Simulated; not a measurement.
# C12H20O4Sn: relaxing the atoms, batch in weak fields and harmonic vibrations, part 4 of 4

The task, for C12H20O4Sn: 4 runs in a chain (relaxing the atoms, batch in weak fields and harmonic vibrations).

DFT PBE+D3(BJ), Gaussian basis def2-SVP, and further levels as typed in the inputs. The steps go on from the part before.

**8. The log goes on**

The log, continued:

```text
mean field -26774.53288081 eV, -983.9459349395 hartree, gradient 8.2e-6 eV, S^2 0.000000; 0 other end points of the search recorded, 0 dependent functions left out
[... 4 lines left out ...]
mean field -26774.53285647 eV, -983.9459340451 hartree, gradient 8.1e-6 eV, S^2 0.000000; 0 other end points of the search recorded, 0 dependent functions left out
[... 4 lines left out ...]
mean field -26774.53289053 eV, -983.9459352967 hartree, gradient 8.2e-6 eV, S^2 0.000000; 0 other end points of the search recorded, 0 dependent functions left out
[... 4 lines left out ...]
mean field -26774.53292375 eV, -983.9459365177 hartree, gradient 8.2e-6 eV, S^2 0.000000; 0 other end points of the search recorded, 0 dependent functions left out
[... 5 lines left out ...]
mean field -26774.53294960 eV, -983.9459374676 hartree, gradient 8.2e-6 eV, S^2 0.000000; 0 other end points of the search recorded, 0 dependent functions left out
[... 4 lines left out ...]
mean field -26774.53294657 eV, -983.9459373563 hartree, gradient 8.1e-6 eV, S^2 0.000000; 0 other end points of the search recorded, 0 dependent functions left out
[... 4 lines left out ...]
mean field -26774.53294844 eV, -983.9459374251 hartree, gradient 8.1e-6 eV, S^2 0.000000; 0 other end points of the search recorded, 0 dependent functions left out
[... 4 lines left out ...]
mean field -26774.53293229 eV, -983.9459368316 hartree, gradient 8.2e-6 eV, S^2 0.000000; 0 other end points of the search recorded, 0 dependent functions left out
[... 5 lines left out ...]
mean field -26774.53295573 eV, -983.9459376929 hartree, gradient 8.1e-6 eV, S^2 0.000000; 0 other end points of the search recorded, 0 dependent functions left out
[... 4 lines left out ...]
mean field -26774.53289494 eV, -983.9459354590 hartree, gradient 8.2e-6 eV, S^2 0.000000; 0 other end points of the search recorded, 0 dependent functions left out
[... 4 lines left out ...]
mean field -26774.53293521 eV, -983.9459369388 hartree, gradient 8.2e-6 eV, S^2 0.000000; 0 other end points of the search recorded, 0 dependent functions left out
[... 4 lines left out ...]
mean field -26774.53289700 eV, -983.9459355343 hartree, gradient 8.2e-6 eV, S^2 0.000000; 0 other end points of the search recorded, 0 dependent functions left out
[... 4 lines left out ...]
mean field -26774.53290737 eV, -983.9459359155 hartree, gradient 8.2e-6 eV, S^2 0.000000; 0 other end points of the search recorded, 0 dependent functions left out
[... 5 lines left out ...]
mean field -26774.53279958 eV, -983.9459319544 hartree, gradient 8.2e-6 eV, S^2 0.000000; 0 other end points of the search recorded, 0 dependent functions left out
[... 4 lines left out ...]
mean field -26774.53281098 eV, -983.9459323735 hartree, gradient 8.2e-6 eV, S^2 0.000000; 0 other end points of the search recorded, 0 dependent functions left out
[... 4 lines left out ...]
mean field -26774.53279605 eV, -983.9459318248 hartree, gradient 8.1e-6 eV, S^2 0.000000; 0 other end points of the search recorded, 0 dependent functions left out
[... 4 lines left out ...]
mean field -26774.53282112 eV, -983.9459327462 hartree, gradient 8.2e-6 eV, S^2 0.000000; 0 other end points of the search recorded, 0 dependent functions left out
[... 5 lines left out ...]
mean field -26774.53294186 eV, -983.9459371832 hartree, gradient 8.1e-6 eV, S^2 0.000000; 0 other end points of the search recorded, 0 dependent functions left out
[... 4 lines left out ...]
mean field -26774.53280468 eV, -983.9459321417 hartree, gradient 8.2e-6 eV, S^2 0.000000; 0 other end points of the search recorded, 0 dependent functions left out
[... 4 lines left out ...]
mean field -26774.53290977 eV, -983.9459360038 hartree, gradient 8.2e-6 eV, S^2 0.000000; 0 other end points of the search recorded, 0 dependent functions left out
[... 4 lines left out ...]
mean field -26774.53289925 eV, -983.9459356173 hartree, gradient 8.2e-6 eV, S^2 0.000000; 0 other end points of the search recorded, 0 dependent functions left out
[... 4 lines left out ...]
mean field -26774.53292138 eV, -983.9459364304 hartree, gradient 8.2e-6 eV, S^2 0.000000; 0 other end points of the search recorded, 0 dependent functions left out
[... 5 lines left out ...]
mean field -26774.53292227 eV, -983.9459364631 hartree, gradient 8.2e-6 eV, S^2 0.000000; 0 other end points of the search recorded, 0 dependent functions left out
[... 4 lines left out ...]
mean field -26774.53296925 eV, -983.9459381897 hartree, gradient 8.1e-6 eV, S^2 0.000000; 0 other end points of the search recorded, 0 dependent functions left out
[... 4 lines left out ...]
mean field -26774.53290117 eV, -983.9459356878 hartree, gradient 8.2e-6 eV, S^2 0.000000; 0 other end points of the search recorded, 0 dependent functions left out
[... 4 lines left out ...]
mean field -26774.53294705 eV, -983.9459373737 hartree, gradient 8.2e-6 eV, S^2 0.000000; 0 other end points of the search recorded, 0 dependent functions left out
[... 5 lines left out ...]
mean field -26774.53294859 eV, -983.9459374303 hartree, gradient 8.2e-6 eV, S^2 0.000000; 0 other end points of the search recorded, 0 dependent functions left out
[... 4 lines left out ...]
mean field -26774.53285624 eV, -983.9459340364 hartree, gradient 8.1e-6 eV, S^2 0.000000; 0 other end points of the search recorded, 0 dependent functions left out
[... 4 lines left out ...]
mean field -26774.53287626 eV, -983.9459347722 hartree, gradient 8.1e-6 eV, S^2 0.000000; 0 other end points of the search recorded, 0 dependent functions left out
[... 4 lines left out ...]
mean field -26774.53297550 eV, -983.9459384193 hartree, gradient 8.1e-6 eV, S^2 0.000000; 0 other end points of the search recorded, 0 dependent functions left out
[... 4 lines left out ...]
mean field -26774.53291951 eV, -983.9459363618 hartree, gradient 8.2e-6 eV, S^2 0.000000; 0 other end points of the search recorded, 0 dependent functions left out
[... 5 lines left out ...]
mean field -26774.53286601 eV, -983.9459343956 hartree, gradient 8.2e-6 eV, S^2 0.000000; 0 other end points of the search recorded, 0 dependent functions left out
[... 4 lines left out ...]
mean field -26774.53288558 eV, -983.9459351150 hartree, gradient 8.1e-6 eV, S^2 0.000000; 0 other end points of the search recorded, 0 dependent functions left out
[... 4 lines left out ...]
mean field -26774.53293860 eV, -983.9459370634 hartree, gradient 8.2e-6 eV, S^2 0.000000; 0 other end points of the search recorded, 0 dependent functions left out
[... 4 lines left out ...]
mean field -26774.53294428 eV, -983.9459372721 hartree, gradient 8.2e-6 eV, S^2 0.000000; 0 other end points of the search recorded, 0 dependent functions left out
[... 4 lines left out ...]
mean field -26774.53298204 eV, -983.9459386597 hartree, gradient 8.2e-6 eV, S^2 0.000000; 0 other end points of the search recorded, 0 dependent functions left out
[... 5 lines left out ...]
mean field -26774.53290655 eV, -983.9459358854 hartree, gradient 8.1e-6 eV, S^2 0.000000; 0 other end points of the search recorded, 0 dependent functions left out
[... 4 lines left out ...]
mean field -26774.53281064 eV, -983.9459323609 hartree, gradient 8.2e-6 eV, S^2 0.000000; 0 other end points of the search recorded, 0 dependent functions left out
[... 4 lines left out ...]
mean field -26774.53279992 eV, -983.9459319668 hartree, gradient 8.2e-6 eV, S^2 0.000000; 0 other end points of the search recorded, 0 dependent functions left out
[... 4 lines left out ...]
mean field -26774.53279598 eV, -983.9459318220 hartree, gradient 8.1e-6 eV, S^2 0.000000; 0 other end points of the search recorded, 0 dependent functions left out
[... 5 lines left out ...]
mean field -26774.53282119 eV, -983.9459327487 hartree, gradient 8.2e-6 eV, S^2 0.000000; 0 other end points of the search recorded, 0 dependent functions left out
[... 4 lines left out ...]
mean field -26774.53280489 eV, -983.9459321496 hartree, gradient 8.2e-6 eV, S^2 0.000000; 0 other end points of the search recorded, 0 dependent functions left out
[... 4 lines left out ...]
mean field -26774.53294166 eV, -983.9459371757 hartree, gradient 8.2e-6 eV, S^2 0.000000; 0 other end points of the search recorded, 0 dependent functions left out
[... 4 lines left out ...]
mean field -26774.53288573 eV, -983.9459351202 hartree, gradient 8.1e-6 eV, S^2 0.000000; 0 other end points of the search recorded, 0 dependent functions left out
[... 4 lines left out ...]
mean field -26774.53286586 eV, -983.9459343903 hartree, gradient 8.2e-6 eV, S^2 0.000000; 0 other end points of the search recorded, 0 dependent functions left out
[... 5 lines left out ...]
mean field -26774.53293868 eV, -983.9459370663 hartree, gradient 8.2e-6 eV, S^2 0.000000; 0 other end points of the search recorded, 0 dependent functions left out
[... 4 lines left out ...]
mean field -26774.53294420 eV, -983.9459372691 hartree, gradient 8.2e-6 eV, S^2 0.000000; 0 other end points of the search recorded, 0 dependent functions left out
[... 4 lines left out ...]
mean field -26774.53290656 eV, -983.9459358857 hartree, gradient 8.2e-6 eV, S^2 0.000000; 0 other end points of the search recorded, 0 dependent functions left out
[... 4 lines left out ...]
mean field -26774.53298204 eV, -983.9459386596 hartree, gradient 8.1e-6 eV, S^2 0.000000; 0 other end points of the search recorded, 0 dependent functions left out
[... 5 lines left out ...]
mean field -26774.53289939 eV, -983.9459356225 hartree, gradient 8.2e-6 eV, S^2 0.000000; 0 other end points of the search recorded, 0 dependent functions left out
[... 4 lines left out ...]
mean field -26774.53290963 eV, -983.9459359987 hartree, gradient 8.2e-6 eV, S^2 0.000000; 0 other end points of the search recorded, 0 dependent functions left out
[... 4 lines left out ...]
mean field -26774.53292150 eV, -983.9459364348 hartree, gradient 8.2e-6 eV, S^2 0.000000; 0 other end points of the search recorded, 0 dependent functions left out
[... 4 lines left out ...]
mean field -26774.53292213 eV, -983.9459364580 hartree, gradient 8.2e-6 eV, S^2 0.000000; 0 other end points of the search recorded, 0 dependent functions left out
[... 4 lines left out ...]
mean field -26774.53290086 eV, -983.9459356765 hartree, gradient 8.1e-6 eV, S^2 0.000000; 0 other end points of the search recorded, 0 dependent functions left out
[... 5 lines left out ...]
mean field -26774.53296958 eV, -983.9459382016 hartree, gradient 8.2e-6 eV, S^2 0.000000; 0 other end points of the search recorded, 0 dependent functions left out
[... 4 lines left out ...]
mean field -26774.53294868 eV, -983.9459374336 hartree, gradient 8.2e-6 eV, S^2 0.000000; 0 other end points of the search recorded, 0 dependent functions left out
[... 4 lines left out ...]
mean field -26774.53294695 eV, -983.9459373703 hartree, gradient 8.2e-6 eV, S^2 0.000000; 0 other end points of the search recorded, 0 dependent functions left out
[... 4 lines left out ...]
mean field -26774.53285627 eV, -983.9459340379 hartree, gradient 8.1e-6 eV, S^2 0.000000; 0 other end points of the search recorded, 0 dependent functions left out
[... 5 lines left out ...]
mean field -26774.53287623 eV, -983.9459347713 hartree, gradient 8.1e-6 eV, S^2 0.000000; 0 other end points of the search recorded, 0 dependent functions left out
[... 4 lines left out ...]
mean field -26774.53291965 eV, -983.9459363669 hartree, gradient 8.2e-6 eV, S^2 0.000000; 0 other end points of the search recorded, 0 dependent functions left out
[... 4 lines left out ...]
mean field -26774.53297535 eV, -983.9459384138 hartree, gradient 8.1e-6 eV, S^2 0.000000; 0 other end points of the search recorded, 0 dependent functions left out
[... 2 lines left out ...]
Total energy: -26775.65007793 eV, -983.9869911763 hartree
Atom 0 at     0.000025    -0.234880    -0.000125 Å, force    -0.000251     0.000132    -0.000222 eV/Å
Atom 1 at     1.452114     1.408320    -0.099367 Å, force    -0.000144    -0.000056    -0.000048 eV/Å
Atom 2 at     1.853180    -1.572210    -0.143054 Å, force     0.000104    -0.000012    -0.000098 eV/Å
Atom 3 at     2.724757     1.326502     0.051614 Å, force     0.000153    -0.000223     0.000042 eV/Å
Atom 4 at     3.056016    -1.184662     0.022114 Å, force    -0.000201    -0.000013    -0.000021 eV/Å
Atom 5 at     3.494883     0.154014     0.145815 Å, force     0.000095     0.000214     0.000041 eV/Å
Atom 6 at     4.566013     0.297022     0.279921 Å, force    -0.000014     0.000032    -0.000007 eV/Å
Atom 7 at     3.428144     2.660852     0.115579 Å, force     0.000159     0.000188     0.000009 eV/Å
Atom 8 at     3.221819     3.221211    -0.808316 Å, force    -0.000000    -0.000042     0.000017 eV/Å
Atom 9 at     3.010142     3.250253     0.944899 Å, force    -0.000059    -0.000004    -0.000035 eV/Å
Atom 10 at     4.512075     2.562598     0.246317 Å, force    -0.000086    -0.000152    -0.000035 eV/Å
Atom 11 at     4.089980    -2.286212     0.070034 Å, force     0.000218    -0.000034    -0.000071 eV/Å
Atom 12 at     4.045216    -2.862168    -0.866048 Å, force    -0.000106     0.000015     0.000069 eV/Å
Atom 13 at     5.108941    -1.908509     0.215149 Å, force    -0.000032    -0.000008     0.000019 eV/Å
Atom 14 at     3.837935    -2.981207     0.884462 Å, force    -0.000068     0.000050     0.000046 eV/Å
Atom 15 at    -1.452163     1.408249     0.099310 Å, force     0.000056    -0.000096    -0.000089 eV/Å
Atom 16 at    -1.853103    -1.572257     0.142567 Å, force    -0.000456    -0.000054     0.000203 eV/Å
Atom 17 at    -2.724832     1.326426    -0.051476 Å, force     0.000199    -0.000309     0.000593 eV/Å
Atom 18 at    -3.055999    -1.184746    -0.022303 Å, force     0.000720     0.000070    -0.000093 eV/Å
Atom 19 at    -3.494949     0.153933    -0.145683 Å, force    -0.000021     0.000081    -0.000123 eV/Å
Atom 20 at    -4.566111     0.296923    -0.279547 Å, force    -0.000029     0.000049    -0.000034 eV/Å
Atom 21 at    -3.428254     2.660771    -0.115073 Å, force    -0.000195     0.000240    -0.000281 eV/Å
Atom 22 at    -3.221683     3.221016     0.808834 Å, force    -0.000000    -0.000067     0.000009 eV/Å
Atom 23 at    -3.010489     3.250284    -0.944435 Å, force     0.000026     0.000006     0.000060 eV/Å
Atom 24 at    -4.512216     2.562510    -0.245534 Å, force     0.000044    -0.000111     0.000025 eV/Å
Atom 25 at    -4.089901    -2.286345    -0.070252 Å, force    -0.000282    -0.000022     0.000195 eV/Å
Atom 26 at    -4.044899    -2.862501     0.865696 Å, force     0.000080    -0.000013    -0.000070 eV/Å
Atom 27 at    -5.108912    -1.908665    -0.215062 Å, force    -0.000014    -0.000029    -0.000043 eV/Å
Atom 28 at    -3.837993    -2.981148    -0.884884 Å, force     0.000088     0.000069    -0.000075 eV/Å
Atom 29 at     0.165272    -0.461719     2.116907 Å, force    -0.000152    -0.000284     0.000031 eV/Å
Atom 30 at    -0.611063     0.148364     2.592360 Å, force     0.000057     0.000106     0.000032 eV/Å
Atom 31 at     0.015648    -1.519899     2.359627 Å, force    -0.000047     0.000060    -0.000055 eV/Å
Atom 32 at     1.161961    -0.135114     2.435300 Å, force     0.000023     0.000139    -0.000057 eV/Å
Atom 33 at    -0.165207    -0.461422    -2.117193 Å, force     0.000017    -0.000317     0.000053 eV/Å
Atom 34 at    -1.161911    -0.134805    -2.435532 Å, force     0.000035     0.000169     0.000059 eV/Å
Atom 35 at     0.611106     0.148774    -2.592527 Å, force    -0.000001     0.000155    -0.000159 eV/Å
Atom 36 at    -0.015545    -1.519554    -2.360092 Å, force     0.000084     0.000071     0.000113 eV/Å
Dipole moment:     0.000017     0.098673     0.000115 e Å
Vibrations: 18.84 23.15 32.24 40.81 63.82 67.31 74.23 86.27 86.64 91.50 94.31 128.96 146.44 150.60 154.77 155.92 162.09 177.75 188.58 192.16 194.80 203.77 211.67 232.76 235.86 390.09 395.87 396.63 397.77 483.55 535.63 536.84 552.17 552.30 554.49 642.58 644.43 651.26 651.74 738.24 749.96 754.06 773.37 774.82 777.50 912.57 913.51 928.60 929.42 998.38 998.44 1001.78 1001.99 1004.37 1005.31 1014.14 1014.16 1161.11 1168.35 1189.11 1189.18 1239.42 1241.88 1334.68 1334.75 1337.90 1338.17 1390.70 1399.10 1404.10 1404.77 1407.29 1408.83 1416.81 1416.94 1418.03 1418.06 1423.57 1424.45 1453.21 1458.01 1512.28 1515.69 1568.10 1581.11 2979.21 2979.24 2979.27 2979.30 2996.43 2996.87 3041.62 3041.63 3042.83 3042.83 3075.98 3076.06 3077.54 3077.63 3100.52 3100.72 3102.60 3102.65 3131.94 3132.02 cm⁻¹, zero-point energy 7.842231 eV
```

Wall time 25 min (8 threads of Intel Xeon Platinum 8488C (Sapphire Rapids), shared host); peak memory 2.9 GiB.

Harmonic frequencies from the force constants, with rigid motions projected out (i: imaginary):

```csv
mode,cm⁻¹,IR (km/mol)
1,19,2.0
2,23,0.3
3,32,0.0
4,41,0.0
5,64,0.8
6,67,0.0
7,74,0.8
8,86,0.0
9,87,0.3
10,92,0.1
11,94,0.0
12,129,0.0
13,146,10.3
14,151,0.0
15,155,0.1
16,156,0.1
17,162,0.5
18,178,1.0
19,189,0.2
20,192,54.2
21,194,74.7
22,204,3.6
23,212,5.8
24,233,23.1
25,236,0.6
26,390,56.9
27,396,32.2
28,397,10.5
29,398,2.9
30,484,0.2
31,536,32.8
32,537,0.3
33,552,1.0
34,552,5.2
35,554,21.1
36,643,27.3
37,645,0.2
38,651,0.1
39,652,9.9
40,738,1.5
41,750,1.2
42,754,0.2
43,773,48.9
44,775,0.0
45,778,118.2
46,913,10.8
47,914,0.1
48,929,3.6
49,930,40.3
50,999,0.0
51,999,18.9
52,1002,8.2
53,1002,0.2
54,1005,41.9
55,1006,0.3
56,1014,0.1
57,1014,0.1
58,1161,5.0
59,1169,0.1
60,1189,0.2
```

**9. Summary of results**

What follows sums up all 4 parts.

| step | level | energy above the lowest (eV) | charge | 2S+1 typed | ⟨S²⟩ | dipole (D) | time |
| --- | --- | --- | --- | --- | --- | --- | --- |
| 2 | PBE+D3(BJ), Gaussian basis def2-SVP | n/a | 0 | 1 | 0.00 | 0.00 | 3.6 min |
| 3 | PBE+D3(BJ), Gaussian basis def2-TZVP | 0.000 | 0 | 1 | 0.00 | 0.47 | 8.7 min |
| 6 | PBE+D3(BJ), Gaussian basis def2-TZVP | 0.000 | 0 | 1 | 0.00 | 0.47 | 25 min |

Energies compare only among runs of one formula, size, charge, level and basis; each such set counts from its lowest member.

```
                     quantity            value
 mean polarisability (step 4)         31.31 Å³
harmonic frequencies (step 6)  19 to 3132 cm⁻¹
   zero-point energy (step 6)         7.843 eV
```

What this shows: In step 6 all modes are real: a minimum.
